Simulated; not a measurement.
**LiScIn: a trial structure relaxed**

Aim: relax LiScIn from this start, KZnP type (P6_3/mmc, No. 194), and see where it ends.

Method: DFT PBE, scalar-relativistic, plane waves, PAW.

**1. The system as given**

It takes space group P6_3/mmc (No. 194, hexagonal). Conventional cell: a = 3.789 Å, b = 3.789 Å, c = 9.395 Å, α = 90.00°, β = 90.00°, γ = 120.00°. Li (site symmetry -3m) has 6 Sc at 3.21 Å and 6 In at 3.21 Å in its first shell of neighbours. Sc (site symmetry -6m2) has 3 In at 2.19 Å in its first shell of neighbours. In (site symmetry -6m2) has 3 Sc at 2.19 Å in its first shell of neighbours.

Coordinates:

```
Li Sc In
1.0
     3.78947    0.00000    0.00000
    -1.89473    3.28177    0.00000
     0.00000    0.00000    9.39492
Li Sc In
2 2 2
Direct
  0.00000 0.00000 0.00000
  0.00000 0.00000 0.50000
  0.33333 0.66667 0.75000
  0.66667 0.33333 0.25000
  0.33333 0.66667 0.25000
  0.66667 0.33333 0.75000
```

This is candidate A: KZnP type (P6_3/mmc, No. 194).

**2. Probe: one point at the start (candidate A)**

Contents of input.yaml:

```yaml
crystal:
  lattice:
    - [3.789467298, 0.0, 0.0]
    - [-1.894733649, 3.2817749469, 0.0]
    - [0.0, 0.0, 9.3949179152]
  atoms:
    - { symbol: Li, position: [0.0, 0.0, 0.0] }
    - { symbol: Li, position: [0.0, 0.0, 0.5] }
    - { symbol: Sc, position: [0.3333333333, 0.6666666667, 0.75] }
    - { symbol: Sc, position: [0.6666666667, 0.3333333333, 0.25] }
    - { symbol: In, position: [0.3333333333, 0.6666666667, 0.25] }
    - { symbol: In, position: [0.6666666667, 0.3333333333, 0.75] }
basis:
  ecutwfc: 420
kpoints:
  mp_grid: { grid: [6, 6, 2] }
hamiltonian:
  xc: pbe
scf:
  occupations: { method: gaussian, width: 0.1 }
  lower_state_search: "off"
output:
  forces: true
  stress: true
  eigenvalues: true
```

Run with:

```bash
$ dft run input.yaml --threads 1 --pin off --max-ram 2560MiB --backend cpu --events-out ev --progress --plain --runs-dir out
```

The log of the run (excerpt; [...] marks lines left out):

```text
Warning: RAYON_NUM_THREADS=1 ignored (pool sized by the plan → 1); use --threads N
[...]
Pseudopotentials: kind: paw
Pseudopotential: Li, paw, valence charge 3, recommended cutoff 420 eV (normal), Li.paw
Pseudopotential: Sc, paw, valence charge 11, recommended cutoff 420 eV (normal), Sc.paw
Pseudopotential: In, paw, valence charge 13, recommended cutoff 420 eV (normal), In.paw
Functional definition: PBE
[...]
Crystal: 6 atoms, lattice volume = 116.837 Å³
Basis set: ecut = 420 eV, 2287 PW (Γ), exchange–correlation on 54×54×128 points (8 copies of the dense FFT grid, shifted against one another)
Bands: 33, of which v1, the nominal top of the filled ones, is band 27 counted from 1 (26 counted from 0)
[...]
SCF converged after 7 iterations
Free energy (F): -15864.084218 eV
[...]
E sigma→0 (E₀):  -15864.073433 eV
Entropy (-TS):   -0.021569 eV (-3.595 meV/atom)
Fermi energy:    9.532710 eV
[...]
--- Forces (eV/Å), atoms counted from 1 ---
  atom   1  Li     0.00000000    -0.00000000     0.00000000
  atom   2  Li    -0.00000000    -0.00000000     0.00000000
  atom   3  Sc     0.00000000    -0.00000000     0.00000000
  atom   4  Sc     0.00000000     0.00000000     0.00000000
  atom   5  In     0.00000000     0.00000000     0.00000000
  atom   6  In     0.00000000    -0.00000000     0.00000000
[...]
--- Stress (GPa, compression-positive) ---
       70.178039      -0.000000       0.000000
        0.000000      70.178039       0.000000
        0.000000       0.000000      -1.097860
  P = ⅓ Tr σ = 46.4194 GPa (464.194 kbar)
--- Band table (eV; the first three rows and the last of 14) ---
[...]
```

Run time: 4.1 s. Hardware: 1 thread of Arm Neoverse V1, shared host; peak memory 0.38 GiB.

From the probe: pressure 46.4 GPa, largest force 0.00 eV/Å, gap on this mesh none (metal). With stress or forces this large, a rough relaxation on a coarse mesh goes ahead of the careful one.

[end of part 1 of 4]
